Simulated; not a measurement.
**CBClF4: geometry optimisation**

The task: find the minimum of CBClF4 nearest to the start.

The runs use an electronic-structure code; RKS PBE-D4/def2-SVP.

1 further run of the same task is left out (set aside as unsound or not needed).

## Step 1: Starting geometry

SMILES `FB(Cl)C(F)(F)F`, 7 atoms, charge 0, spin multiplicity 1.

Atoms are counted from 1 here; the program's logs count them from 0.

Bond lengths: F1–B2 1.319 Å, B2–Cl3 1.744 Å, B2–C4 1.618 Å, C4–F5 1.352 Å, C4–F6 1.358 Å, C4–F7 1.357 Å. Angles: F1–B2–Cl3 120.4°, F1–B2–C4 119.4°, Cl3–B2–C4 120.2°, B2–C4–F5 112.1°, B2–C4–F6 110.6°, B2–C4–F7 110.8°, F5–C4–F6 107.7°, F5–C4–F7 107.7°, F6–C4–F7 107.8°.

As a file:

```xyz
7
CBClF4
F    -0.64094   -1.54652   -1.06211
B     0.07663   -0.91370   -0.15367
Cl    1.21387   -1.78709    0.83845
C    -0.10897    0.68283    0.03479
F    -1.01100    1.19572   -0.83223
F    -0.53567    0.96957    1.29149
F     1.06708    1.33109   -0.16252
```

## Step 2: Relaxation

Contents of input.yaml:

```yaml
crystal:
  periodic: [false, false, false]
  atoms:
    - { symbol: F, position_ang: [-0.640938, -1.546515, -1.062111] }
    - { symbol: B, position_ang: [0.076628, -0.913702, -0.15367] }
    - { symbol: Cl, position_ang: [1.213872, -1.787089, 0.838448] }
    - { symbol: C, position_ang: [-0.108973, 0.682832, 0.034793] }
    - { symbol: F, position_ang: [-1.010996, 1.195723, -0.832234] }
    - { symbol: F, position_ang: [-0.535672, 0.969565, 1.29149] }
    - { symbol: F, position_ang: [1.067079, 1.331086, -0.162517] }
basis:
  gaussian: { orbitals: def2-SVP }
hamiltonian:
  xc: pbe
  dispersion: d4
output:
  forces: true
relax:
  f_tol: 0.003
  max_steps: 120
```

Run with:

```
> dft run input.yaml --threads 1 --pin off --max-ram 2560MiB --backend cpu --events-out ev --progress --plain --runs-dir out
```

Output:

```text
Warning: RAYON_NUM_THREADS=1 ignored (pool sized by the plan → 1); use --threads N
The last accepted step is kept in <dir> (removed where the run ends without a failure and the disk answers)
Engine: dft, aarch64-unknown-linux-gnu
Functional definition: PBE
  parameter kappa = 0.804
  parameter beta = 0.06672455060314922
  exchange = pbe_x(kappa = kappa, mu = beta*pi^2/3)
  correlation = pbe_c(beta = beta)
1099 factors; their error is unknown
mean field evaluation 1: about -25072.9619 eV, gradient 3.9e1 eV
mean field evaluation 2: about -25068.3745 eV, gradient 6.8e1 eV
mean field evaluation 4: about -25075.1984 eV, gradient 2.8e0 eV
mean field evaluation 8: about -25075.2098 eV, gradient 1.1e-1 eV
mean field evaluation 16: about -25075.1381 eV, gradient 1.5e-4 eV
mean field -25075.13808495 eV, -921.4943280828 hartree, gradient 2.8e-5 eV, S^2 0.000000; 0 other end points of the search recorded, 0 dependent functions left out
the calculation of the forces begins
reference -25075.13810779 eV, -921.4943289221 hartree; 32, 32 occupied and 70, 70 virtual orbitals, 1099 factors
relax step   1: F+E_penalty+E_count = -25075.29644244 eV  Δ(F+E_penalty+E_count) = +0.000e0 eV  max|allowed force component| = 4.290e-3 eV/Å  Δτ_max = 0.0000 Å  (28 SCF iters, accepted)
these checks for a lower state are left out or cut short: starts, cluster_reference, orbital_swaps, neighbouring_geometries, increment
1099 factors; their error is unknown
mean field -25075.13808198 eV, -921.4943279738 hartree, gradient 4.8e-5 eV, S^2 0.000000; 0 other end points of the search recorded, 0 dependent functions left out
the calculation of the forces begins
reference -25075.13810482 eV, -921.4943288130 hartree; 32, 32 occupied and 70, 70 virtual orbitals, 1099 factors
relax step   2: F+E_penalty+E_count = -25075.29644402 eV  Δ(F+E_penalty+E_count) = -1.577e-6 eV  max|allowed force component| = 4.071e-3 eV/Å  Δτ_max = 0.0006 Å  (20 SCF iters, accepted)
these checks for a lower state are left out or cut short: starts, cluster_reference, orbital_swaps, neighbouring_geometries, increment
1099 factors; their error is unknown
mean field -25075.13807978 eV, -921.4943278929 hartree, gradient 2.7e-5 eV, S^2 0.000000; 0 other end points of the search recorded, 0 dependent functions left out
the calculation of the forces begins
reference -25075.13810262 eV, -921.4943287321 hartree; 32, 32 occupied and 70, 70 virtual orbitals, 1099 factors
relax step   3: F+E_penalty+E_count = -25075.29644490 eV  Δ(F+E_penalty+E_count) = -8.757e-7 eV  max|allowed force component| = 2.712e-3 eV/Å  Δτ_max = 0.0003 Å  (18 SCF iters, accepted)
1099 factors; their error is unknown
mean field evaluation 32: about -25075.1984 eV, gradient 2.8e0 eV
mean field -25075.13807978 eV, -921.4943278929 hartree, gradient 2.7e-5 eV, S^2 0.000000; 1 other end points of the search recorded, 0 dependent functions left out
the calculation of the forces begins
reference -25075.13810262 eV, -921.4943287321 hartree; 32, 32 occupied and 70, 70 virtual orbitals, 1099 factors
Total energy: -25075.29646773 eV, -921.5001485427 hartree
Atom 0 at    -0.641041    -1.546573    -1.062139 Å, force     0.000333     0.000058    -0.000096 eV/Å
Atom 1 at     0.076730    -0.913671    -0.153946 Å, force    -0.000798    -0.000236     0.000611 eV/Å
Atom 2 at     1.213426    -1.786815     0.839024 Å, force     0.000186    -0.000070     0.000010 eV/Å
Atom 3 at    -0.108709     0.682846     0.034492 Å, force     0.001641     0.000135    -0.002712 eV/Å
Atom 4 at    -1.011159     1.195816    -0.831971 Å, force     0.000426     0.000233     0.000210 eV/Å
Atom 5 at    -0.535346     0.968758     1.291439 Å, force    -0.000414     0.000125     0.001871 eV/Å
Atom 6 at     1.067098     1.331538    -0.162700 Å, force    -0.001374    -0.000245     0.000108 eV/Å
Dipole moment:     0.061680    -0.206424     0.013530 e Å
```

Wall time 12 s (1 thread of Arm Neoverse V2, shared host); peak memory 0.13 GiB.

Step by step:

| step | energy from step 1 (eV) | largest force component (eV/Å) |
| --- | --- | --- |
| 1 | 0.0000 | 0.0043 |
| 2 | 0.0000 | 0.0041 |
| 3 | 0.0000 | 0.0027 |

Distances of close pairs at the start and the end, largest changes first:

| bond | before (Å) | after (Å) | change (Å) |
| --- | --- | --- | --- |
| C4–F5 | 1.352 | 1.352 | -0.000 |
| C4–F6 | 1.358 | 1.358 | +0.000 |
| B2–C4 | 1.618 | 1.618 | -0.000 |
| C4–F7 | 1.357 | 1.357 | -0.000 |
| F1–B2 | 1.319 | 1.319 | -0.000 |
| B2–Cl3 | 1.744 | 1.744 | +0.000 |

## Step 3: What came out

| quantity | value |
| --- | --- |
| energy gained | 0.0000 eV |
| root mean square move | 0.001 Å |
| dipole moment | 1.04 D |

What this shows: Bond lengths: F1–B2 1.319 Å, B2–Cl3 1.744 Å, B2–C4 1.618 Å, C4–F5 1.352 Å, C4–F6 1.358 Å, C4–F7 1.357 Å. Angles: F1–B2–Cl3 120.4°, F1–B2–C4 119.4°, Cl3–B2–C4 120.2°, B2–C4–F5 112.1°, B2–C4–F6 110.6°, B2–C4–F7 110.8°, F5–C4–F6 107.7°, F5–C4–F7 107.7°, F6–C4–F7 107.8°. No frequencies were computed here.
